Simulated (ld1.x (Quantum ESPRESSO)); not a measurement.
# An ultrasoft potential for lanthanum, from input to tests, part 2 of 2

Aim: build the potential from the settings below, then test how well it stands in for the atom: other configurations, scattering, ghost states and the plane-wave cutoff that it needs.

ld1.x (Quantum ESPRESSO) 7.5; PBE, scalar-relativistic. The steps go on from the part before.

**3. Testing the new file in other configurations**

Contents of La.test.in:

```
 &input
   title='La', zed=57., rel=1, dft='PBE', iswitch=2,
   config='[Xe] 4f0 5d1 6s2 6p0'
 /
 &test
   file_pseudo='La.UPF', nconf=8,
   configts(1)='4f0 5s2 5p6 5d1 6s2 6p0',
   configts(2)='4f0 5s2 5p6 5d1 6s1 6p0',
   configts(3)='4f0 5s2 5p6 5d1 6s0 6p0',
   configts(4)='4f0 5s2 5p6 5d0 6s0 6p0',
   configts(5)='4f0 5s2 5p6 5d1 6s1 6p1',
   configts(6)='4f0 5s2 5p6 5d1 6s0 6p2',
   configts(7)='4f0 5s2 5p5 5d1 6s2 6p0',
   configts(8)='4f0 5s2 5p6 5d1 6s0 6p1'
 /
```

The run is started by

```bash
$ ld1.x < La.test.in > La.test.out
```

La.test.out, the pseudopotential blocks:

```text
     ---------------------- Testing the pseudopotential ----------------------

     La
     scalar relativistic calculation

     atomic number is 57.00   valence charge is 11.00
     dft =PBE   lsd =0 sic =0 latt =0  beta=0.20 tr2=1.0E-14
     mesh =1253 r(mesh) = 100.17801 xmin = -7.00 dx = 0.01250

     n l     nl             e AE (Ry)        e PS (Ry)    De AE-PS (Ry)
     4 3     4F   1( 0.00)       -0.31936       -0.31931       -0.00005
     1 0     5S   1( 2.00)       -2.86085       -2.86081       -0.00003
     2 1     5P   1( 6.00)       -1.64638       -1.64634       -0.00003
     3 2     5D   1( 1.00)       -0.22713       -0.22711       -0.00001
     2 0     6S   1( 2.00)       -0.27043       -0.27042       -0.00001
     3 1     6P   1( 0.00)       -0.09935       -0.09935       -0.00000

     eps = 3.3E-15  iter =  4

     Etot =  -16986.577802 Ry,   -8493.288901 Ha, -231114.164785 eV
     Etotps =   -64.894233 Ry,     -32.447117 Ha,    -882.931026 eV

     Ekin =      16.753924 Ry,       8.376962 Ha,     227.948748 eV
     Encl =    -131.752822 Ry,     -65.876411 Ha,   -1792.588468 eV
     Ehrt =      50.994489 Ry,      25.497245 Ha,     693.815369 eV
     Ecxc =      -8.239787 Ry,      -4.119894 Ha,    -112.108014 eV
     Epseu=       7.349963 Ry,       3.674981 Ha,     100.001340 eV

     ---------------------- End of pseudopotential test ----------------------

     ---------------------- Testing the pseudopotential ----------------------

     La
     scalar relativistic calculation

     atomic number is 57.00   valence charge is 11.00
     dft =PBE   lsd =0 sic =0 latt =0  beta=0.20 tr2=1.0E-14
     mesh =1253 r(mesh) = 100.17801 xmin = -7.00 dx = 0.01250

     n l     nl             e AE (Ry)        e PS (Ry)    De AE-PS (Ry)
     4 3     4F   1( 0.00)       -0.74720       -0.74732        0.00012
     1 0     5S   1( 2.00)       -3.28849       -3.28863        0.00014
     2 1     5P   1( 6.00)       -2.07272       -2.07320        0.00048
     3 2     5D   1( 1.00)       -0.62537       -0.62542        0.00004
     2 0     6S   1( 1.00)       -0.61322       -0.61318       -0.00004
     3 1     6P   1( 0.00)       -0.39689       -0.39664       -0.00025

     eps = 5.5E-15  iter =  7

     Etot =  -16986.139335 Ry,   -8493.069668 Ha, -231108.199143 eV
     Etotps =   -64.455713 Ry,     -32.227857 Ha,    -876.964652 eV
     dEtot_ae =       0.438467 Ry
     dEtot_ps =       0.438520 Ry,   Delta E=      -0.000054 Ry

     Ekin =      16.528502 Ry,       8.264251 Ha,     224.881721 eV
     Encl =    -127.030657 Ry,     -63.515329 Ha,   -1728.340138 eV
     Ehrt =      46.580804 Ry,      23.290402 Ha,     633.764131 eV
     Ecxc =      -7.962657 Ry,      -3.981329 Ha,    -108.337474 eV
     Epseu=       7.428295 Ry,       3.714148 Ha,     101.067108 eV

     ---------------------- End of pseudopotential test ----------------------

     ---------------------- Testing the pseudopotential ----------------------

     La
     scalar relativistic calculation

     atomic number is 57.00   valence charge is 11.00
     dft =PBE   lsd =0 sic =0 latt =0  beta=0.20 tr2=1.0E-14
     mesh =1253 r(mesh) = 100.17801 xmin = -7.00 dx = 0.01250

     n l     nl             e AE (Ry)        e PS (Ry)    De AE-PS (Ry)
     4 3     4F   1( 0.00)       -1.24715       -1.24961        0.00246
     1 0     5S   1( 2.00)       -3.78679       -3.78784        0.00106
     2 1     5P   1( 6.00)       -2.56638       -2.56863        0.00224
     3 2     5D   1( 1.00)       -1.08028       -1.08049        0.00020
     2 0     6S   1( 0.00)       -0.99383       -0.99386        0.00003
     3 1     6P   1( 0.00)       -0.73101       -0.72974       -0.00128

     eps = 6.0E-16  iter = 11

     Etot =  -16985.339045 Ry,   -8492.669523 Ha, -231097.310637 eV
     Etotps =   -63.655324 Ry,     -31.827662 Ha,    -866.074800 eV
     dEtot_ae =       1.238757 Ry
     dEtot_ps =       1.238910 Ry,   Delta E=      -0.000153 Ry

     Ekin =      16.131166 Ry,       8.065583 Ha,     219.475700 eV
     Encl =    -121.474498 Ry,     -60.737249 Ha,   -1652.744736 eV
     Ehrt =      41.881049 Ry,      20.940525 Ha,     569.820701 eV
     Ecxc =      -7.668227 Ry,      -3.834114 Ha,    -104.331549 eV
     Epseu=       7.475186 Ry,       3.737593 Ha,     101.705084 eV

     ---------------------- End of pseudopotential test ----------------------

     ---------------------- Testing the pseudopotential ----------------------

     La
     scalar relativistic calculation

     atomic number is 57.00   valence charge is 11.00
     dft =PBE   lsd =0 sic =0 latt =0  beta=0.20 tr2=1.0E-14
     mesh =1253 r(mesh) = 100.17801 xmin = -7.00 dx = 0.01250

     n l     nl             e AE (Ry)        e PS (Ry)    De AE-PS (Ry)
     4 3     4F   1( 0.00)       -2.00708       -2.02012        0.01304  !
     1 0     5S   1( 2.00)       -4.53228       -4.53596        0.00368
     2 1     5P   1( 6.00)       -3.28855       -3.29777        0.00921  !
     3 2     5D   1( 0.00)       -1.71652       -1.71606       -0.00046
     2 0     6S   1( 0.00)       -1.49344       -1.49412        0.00068
     3 1     6P   1( 0.00)       -1.16590       -1.15953       -0.00636  !

     eps = 5.4E-15  iter =  8

     Etot =  -16983.946252 Ry,   -8491.973126 Ha, -231078.360722 eV
     Etotps =   -62.262617 Ry,     -31.131309 Ha,    -847.126060 eV
     dEtot_ae =       2.631550 Ry
     dEtot_ps =       2.631616 Ry,   Delta E=      -0.000066 Ry

     Ekin =      15.620739 Ry,       7.810370 Ha,     212.530988 eV
     Encl =    -112.869115 Ry,     -56.434558 Ha,   -1535.662546 eV
     Ehrt =      35.513802 Ry,      17.756901 Ha,     483.189889 eV
     Ecxc =      -7.056238 Ry,      -3.528119 Ha,     -96.005015 eV
     Epseu=       6.528195 Ry,       3.264098 Ha,      88.820624 eV

     ---------------------- End of pseudopotential test ----------------------

     ---------------------- Testing the pseudopotential ----------------------

     La
     scalar relativistic calculation

     atomic number is 57.00   valence charge is 11.00
     dft =PBE   lsd =0 sic =0 latt =0  beta=0.20 tr2=1.0E-14
     mesh =1253 r(mesh) = 100.17801 xmin = -7.00 dx = 0.01250

     n l     nl             e AE (Ry)        e PS (Ry)    De AE-PS (Ry)
     4 3     4F   1( 0.00)       -0.40037       -0.41660        0.01623  !
     1 0     5S   1( 2.00)       -2.94238       -2.94829        0.00591  !
     2 1     5P   1( 6.00)       -1.72656       -1.73375        0.00719  !
     3 2     5D   1( 1.00)       -0.29108       -0.29203        0.00095
     2 0     6S   1( 1.00)       -0.31471       -0.31535        0.00064
     3 1     6P   1( 1.00)       -0.13640       -0.13595       -0.00045

     eps = 7.9E-15  iter =  9

     Etot =  -16986.403075 Ry,   -8493.201538 Ha, -231111.787503 eV
     Etotps =   -64.718996 Ry,     -32.359498 Ha,    -880.546804 eV
     dEtot_ae =       0.174727 Ry
     dEtot_ps =       0.175237 Ry,   Delta E=      -0.000510 Ry

     Ekin =      17.330209 Ry,       8.665105 Ha,     235.789506 eV
     Encl =    -130.678326 Ry,     -65.339163 Ha,   -1777.969197 eV
     Ehrt =      50.117683 Ry,      25.058842 Ha,     681.885819 eV
     Ecxc =      -8.161411 Ry,      -4.080706 Ha,    -111.041657 eV
     Epseu=       6.672848 Ry,       3.336424 Ha,      90.788725 eV

     ---------------------- End of pseudopotential test ----------------------

     ---------------------- Testing the pseudopotential ----------------------

     La
     scalar relativistic calculation

     atomic number is 57.00   valence charge is 11.00
     dft =PBE   lsd =0 sic =0 latt =0  beta=0.20 tr2=1.0E-14
     mesh =1253 r(mesh) = 100.17801 xmin = -7.00 dx = 0.01250

     n l     nl             e AE (Ry)        e PS (Ry)    De AE-PS (Ry)
     4 3     4F   1( 0.00)       -0.47602       -0.51391        0.03789  !
     1 0     5S   1( 2.00)       -3.01842       -3.03378        0.01536  !
     2 1     5P   1( 6.00)       -1.80091       -1.81886        0.01795  !
     3 2     5D   1( 1.00)       -0.34906       -0.35295        0.00390
     2 0     6S   1( 0.00)       -0.35240       -0.35484        0.00244
     3 1     6P   1( 2.00)       -0.16785       -0.16750       -0.00035

     eps = 8.7E-15  iter = 12

     Etot =  -16986.221630 Ry,   -8493.110815 Ha, -231109.318815 eV
     Etotps =   -64.535662 Ry,     -32.267831 Ha,    -878.052409 eV
     dEtot_ae =       0.356172 Ry
     dEtot_ps =       0.358572 Ry,   Delta E=      -0.002399 Ry

     Ekin =      17.949566 Ry,       8.974783 Ha,     244.216292 eV
     Encl =    -129.602155 Ry,     -64.801078 Ha,   -1763.327154 eV
     Ehrt =      49.286622 Ry,      24.643311 Ha,     670.578654 eV
     Ecxc =      -8.099196 Ry,      -4.049598 Ha,    -110.195176 eV
     Epseu=       5.929501 Ry,       2.964751 Ha,      80.674975 eV

     ---------------------- End of pseudopotential test ----------------------

     ---------------------- Testing the pseudopotential ----------------------

     La
     scalar relativistic calculation

     atomic number is 57.00   valence charge is 11.00
     dft =PBE   lsd =0 sic =0 latt =0  beta=0.20 tr2=1.0E-14
     mesh =1253 r(mesh) = 100.17801 xmin = -7.00 dx = 0.01250

     n l     nl             e AE (Ry)        e PS (Ry)    De AE-PS (Ry)
     4 3     4F   1( 0.00)       -1.08828       -1.16554        0.07725  !
     1 0     5S   1( 2.00)       -3.58779       -3.61555        0.02775  !
     2 1     5P   1( 5.00)       -2.33905       -2.38480        0.04575  !
     3 2     5D   1( 1.00)       -0.80178       -0.80512        0.00334
     2 0     6S   1( 2.00)       -0.70962       -0.71130        0.00168
     3 1     6P   1( 0.00)       -0.46123       -0.44860       -0.01262  !

     eps = 1.9E-15  iter = 10

     Etot =  -16984.595436 Ry,   -8492.297718 Ha, -231087.193318 eV
     Etotps =   -62.888753 Ry,     -31.444376 Ha,    -855.645068 eV
     dEtot_ae =       1.982366 Ry
     dEtot_ps =       2.005481 Ry,   Delta E=      -0.023115 Ry

     Ekin =      18.149090 Ry,       9.074545 Ha,     246.930951 eV
     Encl =    -122.153212 Ry,     -61.076606 Ha,   -1661.979120 eV
     Ehrt =      43.751454 Ry,      21.875727 Ha,     595.268856 eV
     Ecxc =      -7.510409 Ry,      -3.755204 Ha,    -102.184315 eV
     Epseu=       4.874324 Ry,       2.437162 Ha,      66.318562 eV

     ---------------------- End of pseudopotential test ----------------------

     ---------------------- Testing the pseudopotential ----------------------

     La
     scalar relativistic calculation

     atomic number is 57.00   valence charge is 11.00
     dft =PBE   lsd =0 sic =0 latt =0  beta=0.20 tr2=1.0E-14
     mesh =1253 r(mesh) = 100.17801 xmin = -7.00 dx = 0.01250

     n l     nl             e AE (Ry)        e PS (Ry)    De AE-PS (Ry)
     4 3     4F   1( 0.00)       -0.82453       -0.85301        0.02849  !
     1 0     5S   1( 2.00)       -3.36611       -3.37721        0.01110  !
     2 1     5P   1( 6.00)       -2.14815       -2.16162        0.01347  !
     3 2     5D   1( 1.00)       -0.68517       -0.68764        0.00247
     2 0     6S   1( 0.00)       -0.65553       -0.65717        0.00163
     3 1     6P   1( 1.00)       -0.43720       -0.43587       -0.00133

     eps = 2.2E-15  iter = 10

     Etot =  -16985.921871 Ry,   -8492.960935 Ha, -231105.240383 eV
     Etotps =   -64.236671 Ry,     -32.118336 Ha,    -873.984440 eV
     dEtot_ae =       0.655931 Ry
     dEtot_ps =       0.657562 Ry,   Delta E=      -0.001630 Ry

     Ekin =      17.443913 Ry,       8.721956 Ha,     237.336521 eV
     Encl =    -125.863882 Ry,     -62.931941 Ha,   -1712.465358 eV
     Ehrt =      45.742597 Ry,      22.871298 Ha,     622.359732 eV
     Ecxc =      -7.883588 Ry,      -3.941794 Ha,    -107.261685 eV
     Epseu=       6.324290 Ry,       3.162145 Ha,      86.046351 eV

     ---------------------- End of pseudopotential test ----------------------
```

The tests as a table, with energies relative to 4f0 5s2 5p6 5d1 6s2 6p0.

```csv
valence configuration,charge,ΔE all-electron (eV),error AE − PS (meV)
4f0 5s2 5p6 5d1 6s1 6p0,+1,5.966,-0.7
4f0 5s2 5p6 5d1 6s0 6p0,+2,16.854,-2.1
4f0 5s2 5p6 5d0 6s0 6p0,+3,35.804,-0.9
4f0 5s2 5p6 5d1 6s1 6p1,0,2.377,-6.9
4f0 5s2 5p6 5d1 6s0 6p2,0,4.846,-33
4f0 5s2 5p5 5d1 6s2 6p0,+1,26.971,-314
4f0 5s2 5p6 5d1 6s0 6p1,+1,8.924,-22
```

**4. Scattering by logarithmic derivatives**

Taken from the files of the generation run. The phase is arctan(r·u′/u) with u = r·R, unwrapped, with energies in Ry. A pole is an energy at which the radial function vanishes at the test radius. The pseudo phase is shifted by a multiple of π to meet the all-electron one at the reference energy. Levels narrower than the energy grid can be missing from the poles. Left out: p, where the overlap operator is not positive , so their phases aren't trusted. The last column is the largest difference on the grid between −1 and +1 Ry.

| channel | radius (bohr) | reference (Ry) | poles AE | poles PS | window around the reference with phases within 0.05 rad (Ry) | largest difference near zero (rad) |
| --- | --- | --- | --- | --- | --- | --- |
| s | 3.08 | -0.27 | -2.78, 2.69 | -2.78, 2.56 | below 3.5 | 0.003 |
| d | 3.08 | -0.23 | 0.57 | 0.57 | below 2.9 | 0.000 |
| f | 3.08 | -0.32 | -0.26, 3.11 | -0.26, 3.14 | below 4.8 | 0.001 |

Phases (rad) along the scan:

```csv
E (Ry),s AE,s PS,d AE,d PS
-5.00,1.404,1.404,1.421,1.421
-4.48,1.389,1.389,1.411,1.411
-3.96,1.367,1.367,1.400,1.400
-3.44,1.319,1.319,1.386,1.386
-2.92,-0.619,-0.619,1.367,1.367
-2.40,-1.737,-1.737,1.341,1.341
-1.88,-1.803,-1.804,1.300,1.300
-1.36,-1.870,-1.871,1.226,1.226
-0.84,-1.980,-1.980,1.025,1.025
-0.32,-2.236,-2.236,-0.286,-0.286
0.20,-3.126,-3.127,-1.414,-1.414
0.72,-4.174,-4.177,-1.611,-1.611
1.24,-4.482,-4.486,-1.718,-1.719
1.76,-4.604,-4.610,-1.834,-1.835
2.28,-4.673,-4.682,-2.055,-2.060
2.80,-4.722,-4.737,-2.865,-2.907
3.32,-4.762,-4.796,-4.118,-4.147
3.84,-4.803,-4.907,-4.449,-4.463
4.36,-4.851,-6.665,-4.570,-4.581
4.88,-4.922,-7.781,-4.635,-4.646
```

**5. Cutoff and ghost test in a Bessel basis**

This step uses the generator's waves and projectors in a separate script. Basis: spherical Bessel functions vanishing at 20 bohr, q² up to the cutoff; potential fixed at the reference.

No cutoffs are read. The overlap operator is not positive in p (lowest eigenvalue -0.076), so the test is not defined there. The ghost test is not conclusive.

**6. Outcome**

What follows sums up all 2 parts.

| quantity | value |
| --- | --- |
| cutoffs | not determined |
| bound ghosts | not determined |
| largest test error (AE − PS) | -314 meV, for 4f0 5s2 5p5 5d1 6s2 6p0 |
| largest phase difference near zero energy, channels read | 0.003 rad |
| lowest eigenvalue of the overlap (Bessel basis) | -0.076 (p) |
| density cutoff estimated by the generator | 357 Ry |

In words: The overlap operator is not positive definite in p, so a plane-wave run would break down once the basis is large enough. The worst unpolarised test, 4f0 5s2 5p5 5d1 6s2 6p0, is off by 314 meV on 27.0 eV; by total energies transferability rates as poor. No cutoffs are read. Ghosts could not be judged. Near zero energy the phases of the channels with partial waves that could be evaluated agree within 0.003 rad. These are tests on the free atom; a crystal test is still owed.

The run behind this took 2.4 s on one thread of Arm Neoverse V1. The machine was shared with other jobs, which can slow a run.
